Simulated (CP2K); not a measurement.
**CH3ClFSi (SMILES [CH2][SiH](F)Cl): AM1**

Aim: the vertical ionisation energy of CH3ClFSi at AM1, from 2 runs. 

Program for the calculation: CP2K 2026.2.

1 further run of the same task is left out (set aside as unsound or not needed).

## 1. Starting point

The species is CH3ClFSi (7 atoms), meant as a doublet with charge 0. As SMILES, `[CH2][SiH](F)Cl`. Geometry: relaxed at GFN2-xTB. This is one conformer, not always the lowest.

Bond lengths: C1–Si2 1.842 Å, Si2–F3 1.611 Å, Si2–Cl4 2.012 Å, C1–H5 1.076 Å, C1–H6 1.074 Å, Si2–H7 1.453 Å. Angles: C1–Si2–F3 106.9°, C1–Si2–Cl4 111.4°, F3–Si2–Cl4 107.2°, C1–Si2–H7 116.9°, F3–Si2–H7 103.7°, Cl4–Si2–H7 110.0°, Si2–C1–H5 121.9°, Si2–C1–H6 122.8°, H5–C1–H6 115.1°.

## 2. The energy at AM1

calc.inp reads:

```
&global
 project_name calc
 run_type ENERGY
 print_level MEDIUM
&end global

&force_eval
 method QS
 &dft
  multiplicity 2
  uks T
  &qs
   method AM1
   eps_default 1.0E-10
   &se
    &coulomb
     cutoff [angstrom] 50
     rc_range [angstrom] 0
    &end coulomb
    &exchange
     cutoff [angstrom] 50
     rc_range [angstrom] 0
    &end exchange
   &end se
  &end qs
  &poisson
   periodic NONE
   poisson_solver ANALYTIC
  &end poisson
  &scf
   scf_guess ATOMIC
   eps_scf 1.0E-07
   max_scf 40
   &ot
    minimizer DIIS
    preconditioner FULL_ALL
   &end ot
   &outer_scf
    eps_scf 1.0E-07
    max_scf 10
   &end outer_scf
  &end scf
  &print
   &moments
    periodic F
    reference COM
    max_moment 1
   &end moments
   &mo_cubes
    nlumo 5
    nhomo -1
    write_cube F
   &end mo_cubes
   &hirshfeld OFF
   &end hirshfeld
  &end print
 &end dft
 &subsys
  &cell
   abc 19.3 19.7 18.7
   periodic NONE
  &end cell
  &coord
   C      8.600740    10.740265     9.939270
   Si    10.139060     9.924805     9.338780
   F     10.573620    10.681255     7.985010
   Cl     9.809650     7.996835     8.864910
   H      8.287920    11.703165     9.575730
   H      7.985740    10.323395    10.714990
   H     11.314260    10.034235    10.185820
  &end coord
 &end subsys
&end force_eval
```

Started as:

```bash
$ OMP_NUM_THREADS=1 cp2k.psmp -i calc.inp > calc.out 2>&1
```

The log of the run:

```text
CP2K| version string:                                       CP2K version 2026.2
[...]
 GLOBAL| Method name                                                        CP2K
[...]
 GLOBAL| Run type                                                         ENERGY
[...]
                             - Atoms:                                          7
[...]
                             - Spherical basis functions:                     19
[...]
 Number of electrons:                                                         13
[...]
     1 OT DIIS     0.15E+00    0.0     0.18707436       -37.0078786878 -3.70E+01
[...]
    13 OT DIIS     0.15E+00    0.0     0.00000005       -40.9454889590 -8.63E-12
  *** SCF run converged in    13 steps ***
  Core-core repulsion energy [eV]:                           1345.23372869994159
  Core Hamiltonian energy [eV]:                             -1845.90901139012658
  Two-electron integral energy [eV]:                        -1227.01626913454561
  Electronic energy [eV]:                                   -2459.41714595739904
  Total energy [eV]:                                        -1114.18341725745768
  Atomic reference energy [eV]:                              1109.46089935914461
  Heat of formation [kcal/mol]:                              -108.90385850948320
[...]
 SE_DIPOLE| Moment [Debye]          0.39713995      -1.05056599      -1.88287059
 SE_DIPOLE| Derivative [a.u.]       0.00000000       0.00000000       0.00000000
 *** WARNING in qs_scf_post_se.F:140 :: Printing of MO cube files not ***
 *** implemented for Semi-Empirical method.                           ***
 ENERGY| Total FORCE_EVAL ( QS ) energy [hartree]            -40.945488958989749
[...]
```

It took 1.4 s on 1 thread of Arm Neoverse N1, shared host; peak memory 0.14 GiB.

## 3. The singlet cation

mol.inp reads:

```
&GLOBAL
  PROJECT_NAME mol
  RUN_TYPE ENERGY
  PRINT_LEVEL MEDIUM
&END GLOBAL

&FORCE_EVAL
  METHOD QUICKSTEP
  &DFT
    CHARGE 1
    MULTIPLICITY 1
    &QS
      METHOD AM1
      EPS_DEFAULT 1.0E-10
      &SE
        &COULOMB
          CUTOFF [angstrom] 50
          RC_RANGE [angstrom] 0
        &END COULOMB
        &EXCHANGE
          CUTOFF [angstrom] 50
          RC_RANGE [angstrom] 0
        &END EXCHANGE
      &END SE
    &END QS
    &POISSON
      PERIODIC NONE
      POISSON_SOLVER ANALYTIC
    &END POISSON
    &SCF
      SCF_GUESS ATOMIC
      EPS_SCF 1.0E-07
      MAX_SCF 30
      &OT ON
        MINIMIZER DIIS
        PRECONDITIONER FULL_SINGLE_INVERSE
      &END OT
      &OUTER_SCF
        EPS_SCF 1.0E-07
        MAX_SCF 8
      &END OUTER_SCF
    &END SCF
    ! extra output
    &PRINT
      &MOMENTS
        PERIODIC F
        REFERENCE COM
        MAX_MOMENT 1
      &END MOMENTS
      &MO_CUBES
        NLUMO 3
        NHOMO -1
        WRITE_CUBE F
      &END MO_CUBES
      &HIRSHFELD OFF
      &END HIRSHFELD
    &END PRINT
  &END DFT
  ! structure
  &SUBSYS
    ! vacuum box
    &CELL
      ABC [angstrom] 19.3 19.7 18.7
      PERIODIC NONE
    &END CELL
    &COORD
      C      8.600740    10.740265     9.939270
      Si    10.139060     9.924805     9.338780
      F     10.573620    10.681255     7.985010
      Cl     9.809650     7.996835     8.864910
      H      8.287920    11.703165     9.575730
      H      7.985740    10.323395    10.714990
      H     11.314260    10.034235    10.185820
    &END COORD
  &END SUBSYS
&END FORCE_EVAL
```

Started as:

```bash
$ OMP_NUM_THREADS=1 cp2k.psmp -i mol.inp -o mol.out
```

The log of the run:

```text
CP2K| version string:                                       CP2K version 2026.2
[...]
 GLOBAL| Method name                                                        CP2K
[...]
 GLOBAL| Run type                                                         ENERGY
[...]
                             - Atoms:                                          7
[...]
                             - Spherical basis functions:                     19
[...]
 Number of electrons:                                                         24
[...]
     1 OT DIIS     0.80E-01    0.0     0.42220754       -36.5555313337 -3.66E+01
[...]
    26 OT DIIS     0.80E-01    0.0     0.00000007       -40.5740536401 -5.76E-13
  *** SCF run converged in    26 steps ***
  Core-core repulsion energy [eV]:                           1345.23372869994159
  Core Hamiltonian energy [eV]:                             -1805.03866125673176
  Two-electron integral energy [eV]:                        -1288.54243132238025
  Electronic energy [eV]:                                   -2449.30987691792143
  Total energy [eV]:                                        -1104.07614821798006
  Atomic reference energy [eV]:                              1109.46089935914461
  Heat of formation [kcal/mol]:                               124.17532109208163
[...]
 SE_DIPOLE| Moment [Debye]          4.58441735      -5.24616660      -5.65309675
 SE_DIPOLE| Derivative [a.u.]       0.00000000       0.00000000       0.00000000
 *** WARNING in qs_scf_post_se.F:140 :: Printing of MO cube files not ***
 *** implemented for Semi-Empirical method.                           ***
 ENERGY| Total FORCE_EVAL ( QS ) energy [hartree]            -40.574053640126230
[...]
```

It took 0.88 s on 1 thread of Arm Neoverse N1, shared host; peak memory 0.14 GiB.

## 4. Summary of results

Level: AM1.

| quantity | value |
| --- | --- |
| doublet CH3ClFSi: total energy | -40.94549 Eh |
| doublet CH3ClFSi: dipole moment | 2.19 D |
| doublet CH3ClFSi: heat of formation | -108.9 kcal/mol |
| singlet cation: total energy | -40.57405 Eh |
| singlet cation: heat of formation | 124.2 kcal/mol |
| vertical ionisation energy (to the singlet cation) | 10.107 eV |

What this shows: Removing an electron at fixed nuclei costs 10.11 eV (233 kcal/mol). Only the singlet of the ionised species was computed; a triplet could lie lower.
